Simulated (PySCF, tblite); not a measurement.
# C5H12GeS: geometry, infrared bands and NMR shifts

Aim: predict the infrared bands and NMR shifts of C5H12GeS (`C=[C]([GeH3])CCCS`).

Computed with tblite 0.8.0 and PySCF 2.14.0, with density-fitted response routines of our own, on a single molecule in the gas phase. Atoms count from 0, in the outputs and in this text.

## 1. The molecule as given

19 atoms, charge 0, multiplicity 1; geometry from: force field or distance geometry start.

Bonds of the start (Å): C0–C1 1.34, C1–Ge2 1.91, C1–C3 1.51, C3–C4 1.54, C4–C5 1.53, C5–S6 1.82, C0–H7 1.09, C0–H8 1.08, Ge2–H9 1.56, Ge2–H10 1.55, Ge2–H11 1.55, C3–H12 1.09, C3–H13 1.12, C4–H14 1.12, C4–H15 1.11, C5–H16 1.11, C5–H17 1.11, S6–H18 1.41.

## 2. Optimising the geometry with GFN2-xTB

What the job is given:

```
{"job": {"kind": "relax", "xc": "GFN2-xTB", "basis": "xTB"}, "charge": 0, "multiplicity": 1}
C     -1.957700    -1.149200     0.766200
C     -1.390400    -0.206800    -0.003600
Ge    -2.358500     1.383000    -0.438200
C      0.012100    -0.391800    -0.531700
C      1.049500    -0.239200     0.601200
C      2.466100    -0.393100     0.046700
S      3.688000    -0.217200     1.388200
H     -2.970200    -1.003100     1.143800
H     -1.435500    -2.064200     1.024800
H     -3.662400     0.996700    -1.202200
H     -1.499900     2.308800    -1.332500
H     -2.748900     2.132500     0.863400
H      0.206900     0.354700    -1.306300
H      0.105700    -1.407600    -0.988700
H      0.937700     0.778300     1.055100
H      0.875000    -1.004100     1.391600
H      2.593800    -1.393800    -0.405600
H      2.672600     0.375300    -0.722500
H      3.406300     1.150200     1.584100
```

Run with:

```sh
> OMP_NUM_THREADS=1 python probes_run.py task.json out
```

One launch serves the whole session: the jobs run in the order shown.

Standard output:

```text
step      E/eV     max force
  0    -596.94420    1.491
  1    -597.06341    0.791
  2    -597.11765    0.585
  3    -597.13281    0.303
  4    -597.14543    0.220
  5    -597.15122    0.175
  6    -597.15471    0.187
  7    -597.15834    0.186
  8    -597.16118    0.137
  9    -597.16324    0.097
 10    -597.16484    0.085
 11    -597.16631    0.117
 12    -597.16748    0.126
 13    -597.16823    0.075
 14    -597.16866    0.043
 15    -597.16895    0.039
 16    -597.16923    0.052
 17    -597.16954    0.046
 18    -597.16986    0.049
 19    -597.17016    0.052
 20    -597.17046    0.049
 21    -597.17081    0.055
 22    -597.17127    0.055
 23    -597.17182    0.052
 24    -597.17240    0.061
 25    -597.17295    0.064
 26    -597.17355    0.072
 27    -597.17431    0.092
 28    -597.17524    0.075
 29    -597.17626    0.073
 30    -597.17733    0.077
 31    -597.17862    0.124
 32    -597.18045    0.163
 33    -597.18266    0.140
 34    -597.18435    0.079
 35    -597.18532    0.060
 36    -597.18607    0.077
 37    -597.18678    0.090
 38    -597.18750    0.066
 39    -597.18823    0.072
 40    -597.18901    0.063
 41    -597.18990    0.104
 42    -597.19085    0.107
 43    -597.19184    0.071
 44    -597.19257    0.052
 45    -597.19320    0.055
 46    -597.19383    0.055
 47    -597.19439    0.057
 48    -597.19490    0.062
 49    -597.19544    0.063
 50    -597.19627    0.067
 51    -597.19680    0.051
 52    -597.19720    0.039
 53    -597.19744    0.036
 54    -597.19774    0.050
 55    -597.19817    0.061
 56    -597.19873    0.062
 57    -597.19938    0.075
 58    -597.20020    0.087
 59    -597.20138    0.119
 60    -597.20290    0.114
 61    -597.20421    0.075
 62    -597.20495    0.055
 63    -597.20542    0.052
 64    -597.20594    0.058
 65    -597.20662    0.074
 66    -597.20732    0.067
 67    -597.20785    0.057
 68    -597.20826    0.069
 69    -597.20878    0.069
 70    -597.20992    0.065
 71    -597.21104    0.075
 72    -597.21221    0.096
 73    -597.21323    0.102
 74    -597.21454    0.089
 75    -597.21611    0.085
 76    -597.21772    0.089
 77    -597.21902    0.080
 78    -597.21995    0.095
 79    -597.22104    0.091
 80    -597.22230    0.092
 81    -597.22361    0.061
 82    -597.22424    0.058
 83    -597.22486    0.057
 84    -597.22536    0.053
 85    -597.22602    0.065
 86    -597.22682    0.074
 87    -597.22766    0.059
 88    -597.22830    0.049
 89    -597.22872    0.050
 90    -597.22899    0.036
 91    -597.22916    0.027
 92    -597.22928    0.027
 93    -597.22939    0.025
 94    -597.22949    0.020
 95    -597.22959    0.016
 96    -597.22967    0.015
 97    -597.22972    0.015
 98    -597.22976    0.015
 99    -597.22981    0.015
100    -597.22988    0.021
101    -597.23001    0.029
102    -597.23021    0.037
103    -597.23047    0.037
104    -597.23076    0.043
105    -597.23110    0.045
106    -597.23159    0.048
107    -597.23224    0.072
108    -597.23294    0.066
109    -597.23362    0.062
110    -597.23428    0.119
111    -597.23506    0.087
112    -597.23618    0.091
113    -597.23792    0.115
114    -597.23882    0.080
115    -597.23970    0.071
116    -597.24071    0.067
117    -597.24123    0.089
118    -597.24214    0.054
119    -597.24268    0.047
120    -597.24320    0.050
121    -597.24391    0.060
122    -597.24462    0.061
123    -597.24533    0.066
124    -597.24570    0.064
125    -597.24611    0.076
126    -597.24659    0.048
127    -597.24716    0.035
128    -597.24770    0.037
129    -597.24815    0.075
130    -597.24868    0.067
131    -597.24928    0.057
132    -597.24982    0.053
133    -597.25022    0.052
134    -597.25068    0.048
135    -597.25124    0.054
136    -597.25187    0.059
137    -597.25250    0.061
138    -597.25320    0.069
139    -597.25394    0.063
140    -597.25462    0.071
141    -597.25510    0.058
142    -597.25537    0.038
143    -597.25552    0.029
144    -597.25564    0.023
145    -597.25574    0.020
146    -597.25582    0.023
147    -597.25589    0.027
148    -597.25595    0.016
149    -597.25600    0.015
150    -597.25603    0.015
151    -597.25606    0.014
152    -597.25609    0.010
153    -597.25611    0.010
154    -597.25613    0.011
155    -597.25615    0.011
156    -597.25618    0.011
157    -597.25621    0.012
158    -597.25626    0.014
159    -597.25631    0.017
160    -597.25637    0.018
161    -597.25643    0.017
162    -597.25648    0.013
163    -597.25651    0.011
164    -597.25654    0.014
165    -597.25657    0.016
166    -597.25660    0.016
167    -597.25663    0.012
168    -597.25667    0.011
169    -597.25669    0.009
```

Step by step: (not every step is listed)

```tsv
step	energy from step 0 (eV)	largest force (eV/Å)
0	0.0000	1.4907
1	-0.1192	0.7905
2	-0.1735	0.5847
3	-0.1886	0.3027
4	-0.2012	0.2202
5	-0.2070	0.1753
6	-0.2105	0.1868
7	-0.2141	0.1857
8	-0.2170	0.1367
23	-0.2276	0.0524
38	-0.2433	0.0656
53	-0.2532	0.0360
68	-0.2641	0.0693
83	-0.2807	0.0566
98	-0.2856	0.0153
113	-0.2937	0.1152
128	-0.3035	0.0371
143	-0.3113	0.0287
158	-0.3121	0.0140
164	-0.3123	0.0136
165	-0.3124	0.0161
166	-0.3124	0.0162
167	-0.3124	0.0124
168	-0.3125	0.0112
169	-0.3125	0.0095
```

Close pairs (by a distance rule), those that changed most:

```tsv
bond	before (Å)	after (Å)	change (Å)
S6–H18	1.410	1.332	-0.078
Ge2–H9	1.560	1.492	-0.068
Ge2–H11	1.552	1.497	-0.055
Ge2–H10	1.547	1.498	-0.050
C1–Ge2	1.911	1.959	+0.048
C3–H13	1.118	1.093	-0.025
C4–H14	1.120	1.096	-0.024
C4–H15	1.114	1.092	-0.021
```

The final coordinates are the input of the step that follows.

## 3. Harmonic vibrations with GFN2-xTB

What the job is given:

```
{"job": {"kind": "ir", "xc": "GFN2-xTB", "basis": "xTB"}, "charge": 0, "multiplicity": 1}
C     -2.277647    -1.412457     0.225346
C     -1.420611    -0.447043    -0.071812
Ge    -1.981975     1.429834    -0.046831
C      0.004613    -0.733634    -0.437368
C      0.966510    -0.045334     0.530958
C      2.413666    -0.302159     0.150840
S      3.584669     0.445564     1.337383
H     -3.303630    -1.195877     0.479621
H     -1.997226    -2.455924     0.225714
H     -3.466351     1.534824    -0.156233
H     -1.359825     2.181009    -1.183242
H     -1.574775     2.133332     1.210408
H      0.192555    -0.357411    -1.448656
H      0.185702    -1.811386    -0.438087
H      0.771725     1.033088     0.520993
H      0.785559    -0.408782     1.544918
H      2.640312    -1.368336     0.174002
H      2.643066     0.087085    -0.841823
H      3.183858     1.702858     1.157751
```

Standard output:

```text
mode    cm-1     km/mol
  1      36.9      1.62
  2      66.4      2.42
  3      89.0      1.18
  4     106.1      1.13
  5     123.5      0.20
  6     194.5      2.09
  7     217.4     38.94
  8     273.3      0.61
  9     303.2      2.01
 10     328.5      7.30
 11     408.9     13.57
 12     520.3     90.48
 13     556.4      6.51
 14     573.7     94.83
 15     708.3      9.61
 16     728.2      1.82
 17     763.7      4.89
 18     779.5    407.65
 19     803.5      6.66
 20     851.1    105.13
 21     872.7    109.94
 22     885.2      5.29
 23     907.0     31.70
 24     961.2      2.66
 25    1040.3      3.83
 26    1067.5      3.24
 27    1078.6      0.66
 28    1102.0      4.21
 29    1189.3      2.30
 30    1219.0      2.81
 31    1241.1      3.02
 32    1266.0      0.68
 33    1286.2     10.60
 34    1342.7      1.58
 35    1413.1      0.22
 36    1450.7      0.17
 37    1476.5      1.28
 38    1478.8      0.14
 39    1678.6      2.05
 40    1976.7    156.01
 41    2052.6    449.57
 42    2085.2    468.93
 43    2431.9    128.32
 44    2923.1     18.95
 45    2930.6     43.27
 46    2965.6     52.44
 47    2971.7      2.52
 48    2984.2     41.57
 49    3000.3     17.59
 50    3059.6     39.03
 51    3086.7     46.27
```

The strongest bands and the atoms that carry them (share of the mass-weighted mode):

```tsv
cm⁻¹	km/mol	atoms
574	94.8	C1 38 %, H11 20 %, H9 14 %
780	407.6	H10 35 %, H9 33 %, H11 26 %
851	105.1	H10 44 %, H9 36 %, H11 18 %
873	109.9	H11 52 %, H9 25 %, H10 21 %
1977	156.0	H10 42 %, H11 38 %, H9 19 %
2053	449.6	H11 54 %, H10 44 %
2085	468.9	H9 79 %, H10 12 %
2432	128.3	H18 97 %
```

## 4. NMR shieldings: PBE0/pcSseg-1

Settings changed since step 3:

```diff
@@ -1,2 +1,2 @@
-{"job": {"kind": "ir", "xc": "GFN2-xTB", "basis": "xTB"}, "charge": 0, "multiplicity": 1}
+{"job": {"kind": "nmr", "xc": "PBE0", "basis": "pcSseg-1"}, "charge": 0, "multiplicity": 1}
 C     -2.277647    -1.412457     0.225346
```

Method: GIAO PBE0/pcSseg-1 NMR shielding, non-relativistic, gas phase.

Standard output:

```text
coarse grid: 69296 points
cycle   1  E = -2671.9309517258  dE = -8.153e-02  |g| = 8.944e-01  |ddm| = 3.971e+00
cycle   2  E = -2671.9162386235  dE =  1.471e-02  |g| = 8.871e-01  |ddm| = 1.000e+00
cycle   3  E = -2672.0013521028  dE = -8.511e-02  |g| = 8.521e-02  |ddm| = 6.042e-01
cycle   4  E = -2672.0024709590  dE = -1.119e-03  |g| = 2.627e-02  |ddm| = 1.087e-01
cycle   5  E = -2672.0026363559  dE = -1.654e-04  |g| = 8.631e-03  |ddm| = 3.538e-02
cycle   6  E = -2672.0026530900  dE = -1.673e-05  |g| = 3.096e-03  |ddm| = 1.007e-02
cycle   7  E = -2672.0026554159  dE = -2.326e-06  |g| = 5.413e-04  |ddm| = 3.048e-03
final grid: 145288 points
cycle   8  E = -2672.0027412048  dE = -5.773e-08  |g| = 6.689e-04  |ddm| = 2.516e-03
cycle   9  E = -2672.0027410693  dE =  1.355e-07  |g| = 9.971e-04  |ddm| = 1.301e-03
cycle  10  E = -2672.0027413059  dE = -2.366e-07  |g| = 1.371e-04  |ddm| = 8.336e-04
cycle  11  E = -2672.0027413107  dE = -4.760e-09  |g| = 1.393e-05  |ddm| = 1.340e-04
cycle  12  E = -2672.0027413107  dE = -3.911e-11  |g| = 3.299e-06  |ddm| = 2.078e-05
converged SCF energy = -2672.0027413107

GIAO shielding tensors (ppm)
atom      isotropic    diamagn.    paramagn.     s11        s22        s33       span
  0 C       53.417     251.242    -197.825    -58.848     76.338    142.761    201.609
  1 C       32.649     263.707    -231.058    -78.588     18.201    158.335    236.923
  2 Ge    1566.444    2755.717   -1189.273   1453.064   1558.646   1687.621    234.557
  3 C      140.029     248.068    -108.039    121.072    134.330    164.685     43.613
  4 C      143.516     251.678    -108.162    120.683    137.076    172.787     52.104
  5 C      154.688     246.487     -91.800    134.634    155.884    173.545     38.911
  6 S      577.700    1053.272    -475.572    423.562    508.297    801.240    377.678
  7 H       26.092      30.361      -4.269     22.785     23.616     31.874      9.089
  8 H       25.581      31.520      -5.939     21.984     24.636     30.123      8.138
  9 H       28.079      29.556      -1.477     21.394     22.863     39.981     18.587
 10 H       28.022      29.601      -1.579     21.355     23.991     38.719     17.365
 11 H       27.707      29.680      -1.973     20.918     23.890     38.312     17.394
 12 H       29.373      32.962      -3.590     26.015     29.638     32.465      6.450
 13 H       29.507      34.068      -4.561     25.188     29.876     33.458      8.271
 14 H       30.232      34.734      -4.502     23.972     30.662     36.062     12.090
 15 H       30.027      33.342      -3.315     25.992     31.571     32.517      6.525
 16 H       29.664      29.660       0.004     23.726     29.839     35.429     11.704
 17 H       28.961      30.180      -1.219     22.635     30.026     34.223     11.588
 18 H       30.236      29.075       1.161     22.967     29.253     38.489     15.523
```

It took 36 s on 1 thread of Intel Xeon 6975P-C, shared host; peak memory 0.91 GiB.

Shifts follow as δ = σ(reference) − σ, with reference shieldings (ppm) from runs at the same level and on the same kind of geometry: ¹H TMS 31.72, ¹³C TMS 186.9, ³³S CS2 504, ⁷³Ge GeMe4 1331. The references are single molecules in the gas phase. Atoms listed in one row are averaged.

```tsv
atoms	environment	σ (ppm)	δ (ppm)
C1	fully substituted alkene carbon	32.6	154.3
C0	terminal =CH2 carbon	53.4	133.5
C3	allylic sp3 CH2	140.0	46.9
C4	sp3 CH2	143.5	43.4
C5	sp3 CH2 bonded to S	154.7	32.2
H8	hydrogen on a terminal =CH2 carbon	25.58	6.14
H7	hydrogen on a terminal =CH2 carbon	26.09	5.63
H9, H10, H11	hydrogen on a germanium bonded to C	27.94	3.78
H16, H17	hydrogen on an sp3 CH2 bonded to S	29.31	2.40
H12, H13	hydrogen on an allylic sp3 CH2	29.44	2.28
H14, H15	hydrogen on an sp3 CH2	30.13	1.59
H18	hydrogen on a thiol sulfur	30.24	1.48
Ge2	germanium bonded to C, 3 H	1566	-235
S6	thiol sulfur	578	-74
```

The run also stored atomic charges by several schemes (e):

```tsv
atoms	Mulliken	IAO	Hirshfeld	ESP fit
C0	-0.06	-0.31	-0.10	-0.52
C1	-0.61	-0.20	-0.07	0.00
Ge2	0.33	0.46	0.29	0.21
C3	-0.11	-0.25	-0.07	0.00
C4	-0.25	-0.25	-0.07	0.27
C5	-0.34	-0.33	-0.07	-0.23
S6	-0.12	-0.08	-0.07	-0.35
```

Mayer bond orders: C0–C1 1.98, C1–Ge2 0.83, C1–C3 1.03, C3–C4 1.00, C4–C5 1.02, C5–S6 1.03.

Orbitals, density, ELF and potential are computed afterwards from the orbital file.

Frontier orbitals at PBE0/pcSseg-1, with the share of their density that lies nearest to each atom:

```tsv
orbital	energy (eV)	lies on
HOMO	-6.79	S6 74 %; H18 9 %
LUMO	-0.14	C0, C1 about 30 % each; H7, H8 about 8 % each
```

ELF in a plane through or near 6 of the atoms.

Ten even steps from '0' (0.00) to '9' (1.00):
```
0000000000000000000000000000
0000000000000000000000000000
0000000000000000000000000000
0000000000000000057510000000
0000000000004740299930000000
0000003997009992299840000000
0000006999109994068742100000
0000003999204874365477610000
0025421634758648248657510000
0158865632958868316311000000
0279987766756413897310000000
0268986321389601521258861000
0036567510499701176379996000
0001169940087002145289996000
0000048930000002421379992000
0000001100000001222115520000
0000000000000000110000000000
0000000000000000000000000000
0000000000000000000000000000
0000000000000000000000000000
```
The map spans 12.6 Å across and 10.0 Å up, centred on the molecule. Atoms in the plane (x, y in Å): C1 (1.4, 0.4), Ge2 (2.0, -1.5), C5 (-2.4, 0.4), H9 (3.4, -1.6), H14 (-0.8, -1.0), H16 (-2.6, 1.4).

On the surface of density 0.002 e/bohr³ the electrostatic potential runs from -1.03 V near S6 to 1.07 V near H18.

## 5. Summary of results

| quantity | value |
| --- | --- |
| strongest single infrared mode (GFN2-xTB) | 2085 cm⁻¹, 469 km/mol |
| zero-point energy (GFN2-xTB) | 91.3 kcal/mol |
| ¹³C shifts against TMS (PBE0/pcSseg-1) | 154.3, 133.5, 46.9, 43.4, 32.2 ppm |
| ¹H shifts against TMS (PBE0/pcSseg-1, means over atoms taken as alike) | 6.14, 5.63, 3.78, 2.40, 2.28, 1.59, 1.48 ppm |
| ⁷³Ge shifts against GeMe4 (PBE0/pcSseg-1) | -235 ppm |
| ³³S shifts against CS2 (PBE0/pcSseg-1) | -74 ppm |
| surface potential, least and greatest | -1.03 V and 1.07 V |

In words: Over 169 steps the energy fell by 0.312 eV; of the close pairs, S6–H18 changed most, 1.410 to 1.332 Å. All 51 modes are real, so the xTB geometry is a minimum. The strongest single mode, at 2085 cm⁻¹, moves mainly H9. GFN2-xTB is a fitted tight-binding method: band positions and strengths are rough. Its intensities can rank the bands wrongly. C1 (fully substituted alkene carbon) lies farthest downfield among carbon, at 154.3 ppm; an sp2 carbon of a C=C bond. At PBE0/pcSseg-1: The widest tensor belongs to S6: span 378 ppm, with a paramagnetic part of -476 ppm. Spin-orbit coupling is left out, which matters for shieldings and couplings at and beside the heavy atoms.
